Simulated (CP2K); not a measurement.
# PM6 run of CH4GeNP (SMILES N#[C][GeH2][PH2])

What is the energy difference between two shapes of CH4GeNP at PM6? 

The calculation is run with CP2K 2026.2.

4 further runs of the same task are left out: 1 that didn't finish, 3 set aside as unsound or not needed.

## 1. The structure to begin with

The species is CH4GeNP (8 atoms), meant as a singlet with charge 0. SMILES: `N#[C][GeH2][PH2]`. Geometry: a GFN2-xTB relaxation, a rough one for these elements and not checked as a minimum. This is one conformer, not always the lowest.

Bond lengths: N1–C2 1.145 Å, C2–Ge3 1.917 Å, Ge3–P4 2.294 Å, Ge3–H5 1.512 Å, Ge3–H6 1.507 Å, P4–H7 1.391 Å, P4–H8 1.392 Å. Angles: N1–C2–Ge3 179.3°, C2–Ge3–P4 109.4°, C2–Ge3–H5 103.6°, C2–Ge3–H6 104.0°, P4–Ge3–H5 118.7°, P4–Ge3–H6 112.9°, Ge3–P4–H7 92.3°, Ge3–P4–H8 92.7°, H5–Ge3–H6 106.9°, H7–P4–H8 92.5°.

## 2. Energy and forces at PM6

File mol.inp:

```
&GLOBAL
 PROJECT mol
 RUN_TYPE ENERGY_FORCE
 PRINT_LEVEL MEDIUM
&END GLOBAL

&FORCE_EVAL
 METHOD QUICKSTEP
 &DFT
  &QS
   METHOD PM6
   EPS_DEFAULT 1.0E-10
   &SE
    &COULOMB
     CUTOFF [angstrom] 50
     RC_RANGE [angstrom] 0
    &END COULOMB
    &EXCHANGE
     CUTOFF [angstrom] 50
     RC_RANGE [angstrom] 0
    &END EXCHANGE
   &END SE
  &END QS
  &POISSON
   PERIODIC NONE
   POISSON_SOLVER ANALYTIC
  &END POISSON
  # SCF settings
  &SCF
   SCF_GUESS ATOMIC
   EPS_SCF 1.0E-06
   MAX_SCF 100
   ADDED_MOS 2
   &DIAGONALIZATION
    ALGORITHM STANDARD
   &END DIAGONALIZATION
   &MIXING
    METHOD DIRECT_P_MIXING
    ALPHA 0.4
   &END MIXING
  &END SCF
  &PRINT
   &MOMENTS
    PERIODIC F
    REFERENCE COM
    MAX_MOMENT 1
   &END MOMENTS
   &MO ON
    ENERGIES T
    OCCUPATION_NUMBERS T
    NDIGITS 6
    &EACH
     QS_SCF 0
    &END EACH
    ADD_LAST NUMERIC
   &END MO
   &HIRSHFELD OFF
   &END HIRSHFELD
  &END PRINT
 &END DFT
 # structure
 &SUBSYS
  # vacuum box
  &CELL
   ABC 15.6 15.6 15.9
   PERIODIC NONE
  &END CELL
  &COORD
   UNIT bohr
   N      3.3388059    -1.5040141     4.3097094
   C      2.2671611    -0.5188243     2.7096216
   Ge     0.4633986     1.0939814     0.0134926
   P     -3.1378524    -1.1553219    -0.8603923
   H      2.4332680     1.3806150    -2.0352917
   H     -0.0777811     3.7047136     1.0132711
   H     -3.4965791     0.1000610    -3.1421988
   H     -1.7904210    -3.1012295    -2.0082120
  &END COORD
  &TOPOLOGY
   &CENTER_COORDINATES
   &END CENTER_COORDINATES
  &END TOPOLOGY
 &END SUBSYS
 &PRINT
  &FORCES ON
  &END FORCES
 &END PRINT
&END FORCE_EVAL
```

Started as:

```console
OMP_NUM_THREADS=1 cp2k.psmp mol.inp > mol.out
```

The program printed:

```text
CP2K| version string:                                       CP2K version 2026.2
[...]
 GLOBAL| Method name                                                        CP2K
[...]
 GLOBAL| Run type                                                   ENERGY_FORCE
[...]
                             - Atoms:                                          8
[...]
                             - Spherical basis functions:                     25
[...]
 Number of electrons:                                                         22
[...]
     1 P_Mix/Diag. 0.40E+00    0.0     0.77038646       -15.9884595216 -1.60E+01
[...]
    17 DIIS/Diag.  0.69E-07    0.0     0.00000030       -21.3145710168 -1.60E-12
  *** SCF run converged in    17 steps ***
  Core-core repulsion energy [eV]:                           1025.44377184490941
  Core Hamiltonian energy [eV]:                              -908.01058663090862
  Two-electron integral energy [eV]:                        -1394.86431777871962
  Electronic energy [eV]:                                   -1605.44274552026832
  Total energy [eV]:                                         -579.99897367535914
  Atomic reference energy [eV]:                               579.98756071710318
  Heat of formation [kcal/mol]:                                -0.26318909061846
[...]
 SE_DIPOLE| Moment [Debye]          0.83523561      -1.86206049       4.29890295
 SE_DIPOLE| Derivative [a.u.]       0.00000000       0.00000000       0.00000000
 ENERGY| Total FORCE_EVAL ( QS ) energy [hartree]            -21.314571016777489
 FORCES| Atomic forces [hartree/bohr]
 FORCES|   Atom     x               y               z               |f|
 FORCES|      1  9.61597963E-03 -7.09222464E-03  1.33191074E-02   1.78931645E-02
 FORCES|      2 -2.03743980E-02  1.04917138E-02 -2.49795108E-02   3.38993822E-02
 FORCES|      3  2.24352111E-02  4.61080179E-03  2.61614117E-02   3.47709311E-02
 FORCES|      4  1.14723839E-03  9.62718878E-03  3.54492025E-02   3.67511207E-02
 FORCES|      5  6.51438178E-05 -4.85177146E-03 -6.98941254E-03   8.50857319E-03
 FORCES|      6 -5.83298383E-03  6.86409519E-03  4.26793129E-03   9.96768482E-03
 FORCES|      7 -1.98737488E-02  2.27461873E-02 -3.53239961E-02   4.64773023E-02
 FORCES|      8  1.28175577E-02 -4.23959908E-02 -1.19047333E-02   4.58631933E-02
 FORCES| Sum     3.60822483E-16 -1.24900090E-16 -5.55111512E-16
 FORCES| Total atomic force                                       6.73751948E-16
[...]
```

Wall time 0.46 s (1 thread of Arm Neoverse N1, shared host); peak memory 0.14 GiB.

## 3. The distorted shape, same level

File calc.inp:

```
&GLOBAL
  PROJECT calc
  RUN_TYPE ENERGY_FORCE
  PRINT_LEVEL MEDIUM
&END GLOBAL

&FORCE_EVAL
  METHOD Quickstep
  &DFT
    &QS
      METHOD PM6
      EPS_DEFAULT 1.0E-10
      &SE
        &COULOMB
          CUTOFF [angstrom] 50
          RC_RANGE [angstrom] 0
        &END COULOMB
        &EXCHANGE
          CUTOFF [angstrom] 50
          RC_RANGE [angstrom] 0
        &END EXCHANGE
      &END SE
    &END QS
    &POISSON
      PERIODIC NONE
      POISSON_SOLVER ANALYTIC
    &END POISSON
    &SCF
      SCF_GUESS ATOMIC
      EPS_SCF 1.0E-06
      MAX_SCF 100
      ADDED_MOS 2
      &DIAGONALIZATION
        ALGORITHM STANDARD
      &END DIAGONALIZATION
      &MIXING
        METHOD DIRECT_P_MIXING
        ALPHA 0.4
      &END MIXING
    &END SCF
    # extra output
    &PRINT
      &MOMENTS
        PERIODIC F
        REFERENCE COM
        MAX_MOMENT 1
      &END MOMENTS
      &MO ON
        ENERGIES T
        OCCUPATION_NUMBERS T
        NDIGITS 6
        &EACH
          QS_SCF 0
        &END EACH
        ADD_LAST NUMERIC
      &END MO
      &HIRSHFELD OFF
      &END HIRSHFELD
    &END PRINT
  &END DFT
  # structure
  &SUBSYS
    &CELL
      ABC 15.6 15.7 16.1
      PERIODIC NONE
    &END CELL
    &COORD
      UNIT bohr
      N      3.3115013    -1.4183755     4.1887839
      C      2.2081866    -0.4798260     2.6333182
      Ge     0.5710885     1.0111509    -0.0157376
      P     -3.0544739    -1.4513380    -0.9394887
      H      2.4646602     1.5991070    -1.8865589
      H      0.1403915     3.6495317     0.9256578
      H     -3.4689268     0.2915318    -3.4814613
      H     -1.7221849    -3.2803038    -1.8089441
    &END COORD
    &TOPOLOGY
      &CENTER_COORDINATES
      &END CENTER_COORDINATES
    &END TOPOLOGY
  &END SUBSYS
  &PRINT
    &FORCES ON
    &END FORCES
  &END PRINT
&END FORCE_EVAL
```

Started as:

```console
OMP_NUM_THREADS=1 cp2k.psmp -i calc.inp -o calc.out
```

The program printed:

```text
CP2K| version string:                                       CP2K version 2026.2
[...]
 GLOBAL| Method name                                                        CP2K
[...]
 GLOBAL| Run type                                                   ENERGY_FORCE
[...]
                             - Atoms:                                          8
[...]
                             - Spherical basis functions:                     25
[...]
 Number of electrons:                                                         22
[...]
     1 P_Mix/Diag. 0.40E+00    0.0     0.76943435       -15.9592101371 -1.60E+01
[...]
    17 DIIS/Diag.  0.46E-07    0.0     0.00000015       -21.2771162446 -6.29E-13
  *** SCF run converged in    17 steps ***
  Core-core repulsion energy [eV]:                           1032.28044055529722
  Core Hamiltonian energy [eV]:                              -907.52020296442618
  Two-electron integral energy [eV]:                        -1407.48003016611619
  Electronic energy [eV]:                                   -1611.26021804748439
  Total energy [eV]:                                         -578.97977749218717
  Atomic reference energy [eV]:                               579.98756071710318
  Heat of formation [kcal/mol]:                                23.24003510366444
[...]
 SE_DIPOLE| Moment [Debye]          0.76213607      -1.58313752       4.19485078
 SE_DIPOLE| Derivative [a.u.]       0.00000000       0.00000000       0.00000000
 ENERGY| Total FORCE_EVAL ( QS ) energy [hartree]            -21.277116244592936
 FORCES| Atomic forces [hartree/bohr]
 FORCES|   Atom     x               y               z               |f|
 FORCES|      1  3.87009002E-02 -3.31264325E-02  5.85055542E-02   7.75758989E-02
 FORCES|      2 -2.70849768E-02  1.75782962E-02 -4.13399365E-02   5.24555318E-02
 FORCES|      3 -4.25084784E-02 -5.76209958E-03  1.23277515E-02   4.46334626E-02
 FORCES|      4 -3.57911713E-02  1.56926294E-01 -7.07706598E-03   1.61111621E-01
 FORCES|      5  2.14386599E-02 -4.24318635E-03 -3.18448079E-02   3.86226949E-02
 FORCES|      6 -1.41132604E-02  1.20784102E-02  7.53016552E-03   2.00443385E-02
 FORCES|      7  1.53281013E-03 -4.34045028E-02  5.08267677E-02   6.68555210E-02
 FORCES|      8  5.78255166E-02 -1.00046779E-01 -4.89284285E-02   1.25487607E-01
 FORCES| Sum    -2.01227923E-16 -1.66533454E-16 -2.77555756E-17
 FORCES| Total atomic force                                       2.62671735E-16
[...]
```

Run time: 0.44 s. Hardware: 1 thread of Arm Neoverse N1, shared host; peak memory 0.14 GiB.

## 4. What came out

Level: PM6.

```
                                                  quantity          value
                                 first shape: total energy   -21.31457 Eh
                                first shape: dipole moment         4.76 D
                                  first shape: HOMO energy      -10.37 eV
                                  first shape: LUMO energy        0.03 eV
                                first shape: HOMO–LUMO gap       10.40 eV
    first shape: heat of formation at this unrelaxed shape  -0.3 kcal/mol
                     first shape: largest force on an atom     2.390 eV/Å
                             distorted shape: total energy   -21.27712 Eh
                            distorted shape: dipole moment         4.55 D
                              distorted shape: HOMO energy      -10.33 eV
                              distorted shape: LUMO energy        0.01 eV
                            distorted shape: HOMO–LUMO gap       10.34 eV
distorted shape: heat of formation at this unrelaxed shape  23.2 kcal/mol
                 distorted shape: largest force on an atom     8.285 eV/Å
                    energy change with the atoms displaced       1.019 eV
```

In words: With the atoms displaced the energy rises by 1.02 eV (98 kJ/mol). The first shape isn't relaxed at this level, so the change isn't measured from a minimum. The largest force (first shape) is 2.39 eV/Å: the shape isn't a stationary point for this species at this level.
